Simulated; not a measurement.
# Mo: strong compression

The task here is to estimate one member of a computed series from the others.

Program: an electronic-structure code. Level of theory: DFT PBE, with the methods named in each step. These are calculated values, not measurements.

## The system as given

It takes space group P6/mmm (No. 191, hexagonal). Conventional cell: a = 2.724 Å, b = 2.724 Å, c = 2.560 Å, α = 90.00°, β = 90.00°, γ = 120.00°. Mo (site symmetry 6/mmm) is surrounded by 8 Mo at 2.56 to 2.72 Å.

Structure file:

```
CELL_PARAMETERS angstrom
2.72386 0.00000 0.00000
-1.36193 2.35893 0.00000
0.00000 0.00000 2.56043
ATOMIC_POSITIONS crystal
Mo 0.00000 0.00000 0.00000
```

Whether this phase is the stable one at these pressures isn't tested.

The first run:

input.yaml

```yaml
crystal:
  lattice:
    - [2.7238590252, 0.0, 0.0]
    - [-1.3619295126, 2.3589311122, 0.0]
    - [0.0, 0.0, 2.5604274837]
  atoms:
    - { symbol: Mo, position: [0.0, 0.0, 0.0] }
kpoints:
  mp_grid: { grid: [18, 18, 16] }
scf:
  occupations: { method: fermi_dirac, width: 0.08 }
hamiltonian:
  xc: pbe
  pseudopotentials: { kind: paw }
output:
  forces: true
  stress: true
relax:
  f_tol: 0.005
  max_steps: 40
  cell: {}
```

Command:

```console
$ dft run input.yaml --threads 1 --pin off --max-ram 2048MiB --backend cpu --events-out ev --progress --plain --runs-dir out
```

Steps of the session up to this table: Cell relaxed at zero pressure, PAW; Volume scaled by 1, PAW; Shape and atoms relaxed at 0.95 of the volume, PAW; Volume scaled by 0.95, PAW; Shape and atoms relaxed at 0.85 of the volume, PAW; Volume scaled by 0.85, PAW; Shape and atoms relaxed at 0.75 of the volume, PAW; Volume scaled by 0.75, PAW; Shape and atoms relaxed at 0.65 of the volume, PAW; Volume scaled by 0.65, PAW; Shape and atoms relaxed at 0.55 of the volume, PAW; Volume scaled by 0.55, PAW; Shape and atoms relaxed at 0.45 of the volume, PAW; Volume scaled by 0.45, PAW; Shape and atoms relaxed at 0.4 of the volume, PAW; Volume scaled by 0.4, PAW; Volume scaled by 0.4, PAW (source dft).

One table of the session follows, with a row left open; its other results are not shown here.

```
             method  volume over the first  volume (Å³/atom)  pressure (GPa)
                PAW                      1            16.798            0.00
                PAW                   0.95            15.958           11.78
                PAW                   0.85            14.278           46.98
                PAW                   0.75            12.599          107.15
                PAW                   0.65                 ?               ?
                PAW                   0.55             9.239          413.35
                PAW                   0.45             7.559          825.05
                PAW                    0.4             6.719         1208.61
PAW (source dft)                    0.4             6.719         1213.78
```

Estimate the missing values for PAW, 0.65.

The run gave: volume (Å³/atom): 10.919; pressure (GPa): 213.40. In the column «volume (Å³/atom)» it lies between PAW, 0.55 (9.239) and PAW, 0.75 (12.599).

Caveats from the session: A fit over so wide a range leans to the high pressures, so B₀ can be off by several per cent.

Time and hardware: 17 timed runs behind this needed 3.4 to 15 s of wall time each (median 5.6 s), on one thread of Arm Neoverse V1 or Arm Neoverse V2. The hosts were shared with other jobs. The program was a development build.
